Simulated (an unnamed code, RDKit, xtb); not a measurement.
# [C5H13N2]+: which of the isomers drawn lies lowest?, part 2 of 2

Which of a sample of isomers of [C5H13N2]+ (charge +1) is the most stable in the gas at 298.15 K, and what are its properties? The sample is small against all isomers, and the most stable one of this formula need not be in it.

xtb, the unnamed code and PySCF; isolated molecules. The steps go on from the part before.

### 9 Last filter: a higher level

Single points at CCSD(T)/def2-SVP + MP2/def2-TZVPP - MP2/def2-SVP on the refined geometries decide the order.

c925a, CCSD(T)/def2-SVP:

Input file input.yaml:

```yaml
crystal:
  periodic: [false, false, false]
  atoms:
    - symbol: C
      position_ang: [0.228445, -2.225874, -0.645576]
    - symbol: C
      position_ang: [0.957665, -2.125573, 0.696342]
    - symbol: C
      position_ang: [0.489619, -0.920468, 1.512924]
    - symbol: C
      position_ang: [0.477317, 0.359975, 0.694321]
    - symbol: C
      position_ang: [0.444488, -0.924567, -1.423510]
    - symbol: N
      position_ang: [-1.213972, -2.319159, -0.443569]
    - symbol: N
      position_ang: [-0.229175, 0.115544, -0.600440]
    - symbol: H
      position_ang: [-1.685461, -2.711397, -1.257654]
    - symbol: H
      position_ang: [-1.450936, -2.916201, 0.346903]
    - symbol: H
      position_ang: [0.650995, -3.061039, -1.230017]
    - symbol: H
      position_ang: [2.039171, -2.056305, 0.497158]
    - symbol: H
      position_ang: [0.812759, -3.051742, 1.273620]
    - symbol: H
      position_ang: [1.143067, -0.767251, 2.384036]
    - symbol: H
      position_ang: [-0.519244, -1.097716, 1.918645]
    - symbol: H
      position_ang: [1.492677, 0.702688, 0.443887]
    - symbol: H
      position_ang: [-0.043550, 1.176092, 1.213711]
    - symbol: H
      position_ang: [-0.390610, 0.984564, -1.116191]
    - symbol: H
      position_ang: [-1.145757, -0.361276, -0.395467]
    - symbol: H
      position_ang: [1.504345, -0.666358, -1.551626]
    - symbol: H
      position_ang: [-0.040975, -0.947039, -2.409663]
basis:
  gaussian: {orbitals: def2-SVP}
total_charge: 1
correlation: {method: ccsd_t, frozen_orbitals: {C: 1, H: 0, "N": 1}}
```

Launch:

```sh
$ dft run input.yaml --threads 2 --pin off --max-ram 5220MiB --events-out events.jsonl --progress --plain --runs-dir runs
```

Output, cut to the lines that bear on the results:

```text
Warning: RAYON_NUM_THREADS=2 ignored (pool sized by the plan → 2); use --threads N
Functional definition: HF
  name "HF"
[...]
1694 factors; integrals over basis functions are off by at most 1.3e-3 eV
[...]
mean field -8309.97938261 eV, -305.3861096047 hartree, gradient 2.0e-6 eV, S^2 0.000000; 0 other end points of the search recorded, 0 dependent functions left out
7 core orbitals not correlated: weight in the atoms' cores, before any rotation towards them, 1.000 or more for the frozen orbitals, at most 0.000 for the correlated occupied ones
reference -8309.97938261 eV, -305.3861096047 hartree; 21, 21 occupied and 135, 135 virtual orbitals, 1694 factors
second order -28.53028942 eV of doubles, -0.00000000 eV of singles
cycle   1  -29.79755747 eV  change    -1.3e0 eV  update   1.0e-1
[...]
cycle   8  -30.64617476 eV  change    2.5e-5 eV  update   3.7e-5
perturbative correction -0.94842150 eV, -0.0348538473 hartree
Total energy: -8341.57397887 eV, -306.5471896015 hartree
```

Wall time 77 s (2 threads of Intel Xeon at 2.70GHz, shared host); peak memory 1.9 GiB.

### 10 c925a at MP2/def2-TZVPP

Input file input.yaml:

```yaml
crystal:
  periodic: [false, false, false]
  atoms:
    - {symbol: C, position_ang: [0.228445, -2.225874, -0.645576]}
    - {symbol: C, position_ang: [0.957665, -2.125573, 0.696342]}
    - {symbol: C, position_ang: [0.489619, -0.920468, 1.512924]}
    - {symbol: C, position_ang: [0.477317, 0.359975, 0.694321]}
    - {symbol: C, position_ang: [0.444488, -0.924567, -1.423510]}
    - {symbol: "N", position_ang: [-1.213972, -2.319159, -0.443569]}
    - {symbol: "N", position_ang: [-0.229175, 0.115544, -0.600440]}
    - {symbol: H, position_ang: [-1.685461, -2.711397, -1.257654]}
    - {symbol: H, position_ang: [-1.450936, -2.916201, 0.346903]}
    - {symbol: H, position_ang: [0.650995, -3.061039, -1.230017]}
    - {symbol: H, position_ang: [2.039171, -2.056305, 0.497158]}
    - {symbol: H, position_ang: [0.812759, -3.051742, 1.273620]}
    - {symbol: H, position_ang: [1.143067, -0.767251, 2.384036]}
    - {symbol: H, position_ang: [-0.519244, -1.097716, 1.918645]}
    - {symbol: H, position_ang: [1.492677, 0.702688, 0.443887]}
    - {symbol: H, position_ang: [-0.043550, 1.176092, 1.213711]}
    - {symbol: H, position_ang: [-0.390610, 0.984564, -1.116191]}
    - {symbol: H, position_ang: [-1.145757, -0.361276, -0.395467]}
    - {symbol: H, position_ang: [1.504345, -0.666358, -1.551626]}
    - {symbol: H, position_ang: [-0.040975, -0.947039, -2.409663]}
basis:
  gaussian: {orbitals: def2-TZVPP}
total_charge: 1
correlation: {method: mp2, frozen_orbitals: {C: 1, H: 0, "N": 1}}
```

Launch:

```sh
$ dft run input.yaml --threads 2 --pin off --max-ram 5220MiB --events-out events.jsonl --progress --plain --runs-dir runs
```

Output:

```text
Warning: RAYON_NUM_THREADS=2 ignored (pool sized by the plan → 2); use --threads N
[... 2 set-up lines as earlier in the session ...]
  exchange = exact_x
  correlation = 0
2336 factors; integrals over basis functions are off by at most 1.0e-3 eV
mean field evaluation 1: about -8309.7596 eV, gradient 6.1e1 eV
mean field evaluation 2: about -8310.1229 eV, gradient 6.1e1 eV
mean field evaluation 4: about -8319.0105 eV, gradient 5.7e0 eV
mean field evaluation 8: about -8319.1237 eV, gradient 3.1e-1 eV
mean field -8319.12401514 eV, -305.7221686517 hartree, gradient 1.3e-6 eV, S^2 0.000000; 0 other end points of the search recorded, 0 dependent functions left out
7 core orbitals not correlated: weight in the atoms' cores, before any rotation towards them, 1.000 or more for the frozen orbitals, at most 0.000 for the correlated occupied ones
reference -8319.12401514 eV, -305.7221686517 hartree; 21, 21 occupied and 371, 371 virtual orbitals, 2336 factors
second order -34.87460464 eV of doubles, -0.00000000 eV of singles
Total energy: -8353.99861978 eV, -307.0037867334 hartree
```

Wall time 26 s (2 threads of Intel Xeon at 2.70GHz, shared host); peak memory 1.9 GiB.

### 11 c522a at CCSD(T)/def2-SVP

Input file input.yaml:

```yaml
crystal:
  periodic: [false, false, false]
  atoms:
    - symbol: C
      position_ang: [0.275985, 1.083063, -0.235244]
    - symbol: C
      position_ang: [0.707377, -0.052334, 0.702167]
    - symbol: C
      position_ang: [1.429384, -1.206595, -0.029536]
    - symbol: C
      position_ang: [0.345829, -2.260956, -0.315912]
    - symbol: C
      position_ang: [-0.513716, -0.749233, 1.298651]
    - symbol: "N"
      position_ang: [-0.662115, 0.610378, -1.269922]
    - symbol: "N"
      position_ang: [-0.911023, -1.608408, 0.149861]
    - symbol: H
      position_ang: [-1.374749, 1.310911, -1.468357]
    - symbol: H
      position_ang: [-0.184006, 0.449479, -2.156417]
    - symbol: H
      position_ang: [-0.224860, 1.859049, 0.362958]
    - symbol: H
      position_ang: [1.170312, 1.554883, -0.673986]
    - symbol: H
      position_ang: [1.339139, 0.374634, 1.493442]
    - symbol: H
      position_ang: [1.920441, -0.861501, -0.950467]
    - symbol: H
      position_ang: [2.216861, -1.637384, 0.603016]
    - symbol: H
      position_ang: [0.237517, -2.531173, -1.374642]
    - symbol: H
      position_ang: [0.494119, -3.182763, 0.262430]
    - symbol: H
      position_ang: [-1.161187, -0.868725, -0.599391]
    - symbol: H
      position_ang: [-1.680061, -2.257038, 0.336489]
    - symbol: H
      position_ang: [-0.268751, -1.382411, 2.164015]
    - symbol: H
      position_ang: [-1.342066, -0.077675, 1.564905]
basis:
  gaussian:
    orbitals: def2-SVP
total_charge: 1
magnetization:
  spin_polarized: false
  initial_magnetization: 0
correlation:
  method: ccsd_t
  frozen_orbitals: {C: 1, H: 0, "N": 1}
```

Launch:

```sh
$ dft run input.yaml --threads 2 --pin off --max-ram 5220MiB --events-out events.jsonl --progress --plain --runs-dir runs
```

Output, cut to the lines that bear on the results:

```text
Warning: RAYON_NUM_THREADS=2 ignored (pool sized by the plan → 2); use --threads N
[... 2 set-up lines as earlier in the session ...]
[...]
1691 factors; integrals over basis functions are off by at most 1.5e-3 eV
[...]
mean field -8309.81239509 eV, -305.3799729265 hartree, gradient 1.7e-6 eV, S^2 0.000000; 0 other end points of the search recorded, 0 dependent functions left out
7 core orbitals not correlated: weight in the atoms' cores, before any rotation towards them, 1.000 or more for the frozen orbitals, at most 0.000 for the correlated occupied ones
reference -8309.81239509 eV, -305.3799729265 hartree; 21, 21 occupied and 135, 135 virtual orbitals, 1691 factors
second order -28.62532527 eV of doubles, -0.00000000 eV of singles
cycle   1  -29.85811049 eV  change    -1.2e0 eV  update   1.0e-1
[...]
cycle   8  -30.71527184 eV  change    2.0e-5 eV  update   3.3e-5
perturbative correction -0.96248796 eV, -0.0353707803 hartree
Total energy: -8341.49015490 eV, -306.5441091275 hartree
```

Run time: 86 s. Hardware: 2 threads of Intel Xeon at 2.70GHz, shared host; peak memory 1.9 GiB.

### 12 Putting it together

Energies in kcal/mol from c925a; G adds the thermal terms to the CCSD(T)/def2-SVP + MP2/def2-TZVPP - MP2/def2-SVP energy. The columns left of the relaxed level are at the tight-binding geometries.

| label | SMILES | spin | GFN2-xTB | HF/STO-3G | r2SCAN-D4/def2-SVP | PBE0-D3(BJ)/def2-SVP | HF/def2-SVP | MP2/def2-SVP | CCSD(T)/def2-SVP + MP2/def2-TZVPP - MP2/def2-SVP | G | share at equilibrium | T1 |
| --- | --- | --- | --- | --- | --- | --- | --- | --- | --- | --- | --- | --- |
| c925a | N[C@@H]1CCC[NH2+]C1 | singlet | 0.0 | 0.0 | 0.0 | 0.0 | 0.0 | 0.0 | 0.0 | 0.0 | 67.8 % | 0.008 |
| c100a | C[C@@H]1C[C@@H](N)C[NH2+]1 | singlet | 3.2 | 6.0 | 3.4 | 4.4 | 2.8 | 3.5 | 2.2 | 0.9 | 15.9 % | 0.008 |
| c522a | NC[C@@H]1CC[NH2+]C1 | singlet | -1.2 | -6.7 | 1.7 | 1.3 | 3.9 | 1.7 | 1.8 | 1.0 | 13.5 % | 0.008 |
| c073b | NC1CC[NH2+]CC1 | singlet | -0.3 | -4.6 | 1.8 | 1.6 | 4.2 | 2.3 | 2.7 | 1.9 | 2.8 % | 0.008 |

Lowest found: c925a, `N[C@@H]1CCC[NH2+]C1`, a singlet. Some bond lengths: C1–C2 1.531 Å, C2–C3 1.529 Å, C3–C4 1.520 Å, C1–C5 1.531 Å, C1–N6 1.459 Å, C4–N7 1.495 Å, C5–N7 1.488 Å, N6–H8 1.019 Å, N6–H9 1.019 Å, C1–H10 1.103 Å, C2–H11 1.102 Å, C2–H12 1.101 Å, C3–H13 1.100 Å, C3–H14 1.102 Å, C4–H15 1.101 Å, C4–H16 1.099 Å. Some angles: C1–C2–C3 112.0°, C2–C1–C5 108.8°, C2–C1–N6 110.7°, C5–C1–N6 105.3°, C2–C3–C4 112.3°, C3–C4–N7 109.4°, C1–C5–N7 104.4°, C4–N7–C5 112.3°, C1–C2–H11 108.3°, C1–C2–H12 110.0°.

```xyz
20

C     0.2284   -2.2259   -0.6456
C     0.9577   -2.1256    0.6963
C     0.4896   -0.9205    1.5129
C     0.4773    0.3600    0.6943
C     0.4445   -0.9246   -1.4235
N    -1.2140   -2.3192   -0.4436
N    -0.2292    0.1155   -0.6004
H    -1.6855   -2.7114   -1.2577
H    -1.4509   -2.9162    0.3469
H     0.6510   -3.0610   -1.2300
H     2.0392   -2.0563    0.4972
H     0.8128   -3.0517    1.2736
H     1.1431   -0.7673    2.3840
H    -0.5192   -1.0977    1.9186
H     1.4927    0.7027    0.4439
H    -0.0435    1.1761    1.2137
H    -0.3906    0.9846   -1.1162
H    -1.1458   -0.3613   -0.3955
H     1.5043   -0.6664   -1.5516
H    -0.0410   -0.9470   -2.4097
```

### 13 Outcome

What follows sums up all 2 parts.

| quantity | value |
| --- | --- |
| lowest structure found | N[C@@H]1CCC[NH2+]C1, singlet |
| next finalist | C[C@@H]1C[C@@H](N)C[NH2+]1, singlet, 0.9 kcal/mol higher in G |
| share at equilibrium, among the finalists | 67.8 % |
| funnel | 43 starts, 39 minima at GFN2-xTB, 19 screening runs, 5 relaxed, 4 ranked |

The lowest structure found is `N[C@@H]1CCC[NH2+]C1`. Its margin of 0.9 kcal/mol is inside the likely error of CCSD(T)/def2-SVP + MP2/def2-TZVPP - MP2/def2-SVP with harmonic terms (about 1.5 kcal/mol), so the order of the first two is not settled. r2SCAN-D4/def2-SVP, PBE0-D3(BJ)/def2-SVP, HF/def2-SVP and MP2/def2-SVP already put its bonding pattern lowest among the structures in one piece; GFN2-xTB and HF/STO-3G favour the singlet NC[C@@H]1CC[NH2+]C1. 17 minima inside the window were never screened. The search is not exhaustive (a finite list of starts, one conformer a finalist), so a lower isomer can't be ruled out. Only 13 drawn patterns were tried, so whole families of isomers are missing, and the result ranks this sample alone.
